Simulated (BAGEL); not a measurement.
# HF/3-21G (density fitting with cc-pvqz-jkfit) run of CH7BGe (SMILES C[BH][GeH3])

What is the vertical ionisation energy of CH7BGe at HF/3-21G (density fitting with cc-pvqz-jkfit)? 

Program for the calculation: BAGEL 1.2.2.

7 further runs of the same task are left out: 6 that didn't finish, 1 set aside as unsound or not needed.

## Step 1: Starting point

CH7BGe has 10 atoms, charge 0, and is taken as a singlet. SMILES: `C[BH][GeH3]`. The shape is that of a PBE0-D4/def2-TZVP optimisation.

Bond lengths: C1–B2 1.548 Å, B2–Ge3 2.066 Å, C1–H4 1.093 Å, C1–H5 1.106 Å, C1–H6 1.091 Å, B2–H7 1.200 Å, Ge3–H8 1.544 Å, Ge3–H9 1.542 Å, Ge3–H10 1.542 Å. Some angles: C1–B2–Ge3 123.5°, C1–B2–H7 119.3°, Ge3–B2–H7 117.1°, B2–C1–H4 114.7°, B2–C1–H5 102.9°, B2–C1–H6 116.2°, B2–Ge3–H8 109.4°, B2–Ge3–H9 113.8°, B2–Ge3–H10 112.1°, H4–C1–H5 105.3°.

## Step 2: The energy at HF/3-21G (density fitting with cc-pvqz-jkfit)

calc.json reads:

```json
{ "bagel": [

{
  "title": "molecule",
  "basis": "3-21g",
  "df_basis": "cc-pvqz-jkfit",
  "angstrom": true,
  "geometry": [
    { "atom": "C", "xyz": [   -1.211300,    0.848000,   -0.579700 ] },
    { "atom": "B", "xyz": [   -0.013900,   -0.123000,   -0.719700 ] },
    { "atom": "Ge", "xyz": [    1.111300,   -0.784600,    0.881600 ] },
    { "atom": "H", "xyz": [   -1.972600,    0.748500,   -1.357000 ] },
    { "atom": "H", "xyz": [   -0.747300,    1.837300,   -0.749600 ] },
    { "atom": "H", "xyz": [   -1.677100,    0.898700,    0.405800 ] },
    { "atom": "H", "xyz": [    0.326000,   -0.481700,   -1.813000 ] },
    { "atom": "H", "xyz": [    0.918400,   -2.307400,    1.048300 ] },
    { "atom": "H", "xyz": [    0.729200,   -0.128900,    2.224000 ] },
    { "atom": "H", "xyz": [    2.620500,   -0.558300,    0.662100 ] }
  ]
},
{ "title": "hf" },
{ "title": "print", "file": "orbitals.molden", "orbitals": true }

]}
```

Started as:

```bash
$ BAGEL_NUM_THREADS=1 BAGEL calc.json > calc.out
```

Standard output:

```text
* using 1 threads per process

  ===============================================================
  ===============================================================

  *** Geometry ***

  { "atom" : "C", "xyz" : [     -2.289025,      1.602488,     -1.095474 ] },
  { "atom" : "B", "xyz" : [     -0.026267,     -0.232436,     -1.360036 ] },
  { "atom" : "Ge", "xyz" : [      2.100053,     -1.482679,      1.665983 ] },
  { "atom" : "H", "xyz" : [     -3.727674,      1.414460,     -2.564358 ] },
  { "atom" : "H", "xyz" : [     -1.412192,      3.471994,     -1.416539 ] },
  { "atom" : "H", "xyz" : [     -3.169260,      1.698297,      0.766851 ] },
  { "atom" : "H", "xyz" : [      0.616051,     -0.910281,     -3.426073 ] },
  { "atom" : "H", "xyz" : [      1.735524,     -4.360354,      1.981000 ] },
  { "atom" : "H", "xyz" : [      1.377988,     -0.243586,      4.202751 ] },
  { "atom" : "H", "xyz" : [      4.952027,     -1.055034,      1.251188 ] },

  Number of auxiliary basis functions:      787

  Since a DF basis is specified, we compute 2- and 3-index integrals:
    o Being stored without compression. Storage requirement is 0.018 GB

  Number of basis functions:       54
  Number of electrons      :       50

    * METHOD: MOLECULE                             0.79

  *** RHF ***

  === Nuclear Repulsion ===
   160.4913159198

      * DIIS with orbital gradients will be used.

  === RHF iteration (3-21g) ===
      0      -2131.50430077          0.01396910           0.10
      1      -2131.55507041          0.00419563           0.09
      2      -2131.56014300          0.00133013           0.09
      3      -2131.56071506          0.00012068           0.10
      4      -2131.56072496          0.00002302           0.10
      5      -2131.56072528          0.00000560           0.10
      6      -2131.56072530          0.00000148           0.09
      7      -2131.56072530          0.00000059           0.09
      8      -2131.56072531          0.00000014           0.09
      9      -2131.56072531          0.00000004           0.09
     10      -2131.56072531          0.00000002           0.10
     11      -2131.56072531          0.00000000           0.10
    * SCF iteration converged.

    * Permanent dipole moment:
           (    0.312503,    -0.301987,     0.260433) a.u.

    * METHOD: HF                                   1.40

    * METHOD: PRINT                                0.01

  ===============================================================
```

Run time: 2.5 s. Hardware: 1 thread of Intel Xeon Platinum 8259CL at 2.50GHz (Skylake/Cascade Lake), shared host; peak memory 0.12 GiB.

## Step 3: The doublet cation at the same level

hf.json reads:

```json
{ "bagel" : [

{
  "title" : "molecule",
  "basis" : "3-21g",
  "df_basis" : "cc-pvqz-jkfit",
  "angstrom" : true,
  "geometry" : [
    { "atom" : "C", "xyz" : [   -1.211300,    0.848000,   -0.579700 ] },
    { "atom" : "B", "xyz" : [   -0.013900,   -0.123000,   -0.719700 ] },
    { "atom" : "Ge", "xyz" : [    1.111300,   -0.784600,    0.881600 ] },
    { "atom" : "H", "xyz" : [   -1.972600,    0.748500,   -1.357000 ] },
    { "atom" : "H", "xyz" : [   -0.747300,    1.837300,   -0.749600 ] },
    { "atom" : "H", "xyz" : [   -1.677100,    0.898700,    0.405800 ] },
    { "atom" : "H", "xyz" : [    0.326000,   -0.481700,   -1.813000 ] },
    { "atom" : "H", "xyz" : [    0.918400,   -2.307400,    1.048300 ] },
    { "atom" : "H", "xyz" : [    0.729200,   -0.128900,    2.224000 ] },
    { "atom" : "H", "xyz" : [    2.620500,   -0.558300,    0.662100 ] }
  ]
},
{
  "title" : "uhf",
  "charge" : 1,
  "nopen" : 1
},
{
  "title" : "print",
  "file" : "orbitals.molden",
  "orbitals" : true
}

]}
```

Started as:

```bash
$ BAGEL_NUM_THREADS=1 BAGEL hf.json > hf.out
```

Standard output:

```text
* using 1 threads per process

  ===============================================================
  ===============================================================

  *** Geometry ***

  { "atom" : "C", "xyz" : [     -2.289025,      1.602488,     -1.095474 ] },
  { "atom" : "B", "xyz" : [     -0.026267,     -0.232436,     -1.360036 ] },
  { "atom" : "Ge", "xyz" : [      2.100053,     -1.482679,      1.665983 ] },
  { "atom" : "H", "xyz" : [     -3.727674,      1.414460,     -2.564358 ] },
  { "atom" : "H", "xyz" : [     -1.412192,      3.471994,     -1.416539 ] },
  { "atom" : "H", "xyz" : [     -3.169260,      1.698297,      0.766851 ] },
  { "atom" : "H", "xyz" : [      0.616051,     -0.910281,     -3.426073 ] },
  { "atom" : "H", "xyz" : [      1.735524,     -4.360354,      1.981000 ] },
  { "atom" : "H", "xyz" : [      1.377988,     -0.243586,      4.202751 ] },
  { "atom" : "H", "xyz" : [      4.952027,     -1.055034,      1.251188 ] },

  Number of auxiliary basis functions:      787

  Since a DF basis is specified, we compute 2- and 3-index integrals:
    o Being stored without compression. Storage requirement is 0.018 GB

  Number of basis functions:       54
  Number of electrons      :       50

    * METHOD: MOLECULE                             0.80

  *** Open-shell HF ***

  === Nuclear Repulsion ===
   160.4913159198

      * DIIS with orbital gradients will be used.

  === UHF iteration (3-21g) ===
      0      -2131.12187719          0.02793879           0.19
      1      -2131.19915859          0.01001079           0.19
      2      -2131.20679217          0.00399759           0.19
      3      -2131.20805105          0.00117059           0.19
      4      -2131.20837171          0.00044345           0.19
      5      -2131.20844705          0.00020840           0.20
      6      -2131.20847322          0.00010593           0.19
      7      -2131.20848201          0.00007361           0.19
      8      -2131.20848907          0.00003518           0.19
      9      -2131.20849053          0.00001536           0.19
     10      -2131.20849080          0.00000660           0.19
     11      -2131.20849085          0.00000315           0.19
     12      -2131.20849086          0.00000175           0.19
     13      -2131.20849086          0.00000099           0.19
     14      -2131.20849086          0.00000056           0.19
     15      -2131.20849086          0.00000025           0.19
     16      -2131.20849086          0.00000016           0.19
     17      -2131.20849086          0.00000007           0.19
     18      -2131.20849086          0.00000003           0.19
     19      -2131.20849086          0.00000002           0.19
     20      -2131.20849086          0.00000001           0.19
    * SCF iteration converged.

    * S^2 (UHF) is 0.7551

    * Permanent dipole moment:
           (    0.565795,    -0.419073,     0.861579) a.u.

    * METHOD: UHF                                  4.22

    * METHOD: PRINT                                0.01

  ===============================================================
```

Wall time 5.4 s (1 thread of Intel Xeon Platinum 8259CL at 2.50GHz (Skylake/Cascade Lake), shared host); peak memory 0.12 GiB.

## Step 4: Results

At HF/3-21G (density fitting with cc-pvqz-jkfit):

```
                                          quantity           value
                      singlet CH7BGe: total energy  -2131.56073 Eh
                     singlet CH7BGe: dipole moment          1.29 D
                       singlet CH7BGe: HOMO energy       -10.59 eV
                       singlet CH7BGe: LUMO energy         2.02 eV
                     singlet CH7BGe: HOMO–LUMO gap        12.61 eV
                      doublet cation: total energy  -2131.20849 Eh
                              doublet cation: ⟨S²⟩           0.755
vertical ionisation energy (to the doublet cation)        9.585 eV
```

The vertical ionisation energy comes to 9.58 eV (925 kJ/mol). −ε(HOMO) before ionisation, 10.59 eV, is 1.00 eV above this ionisation energy.
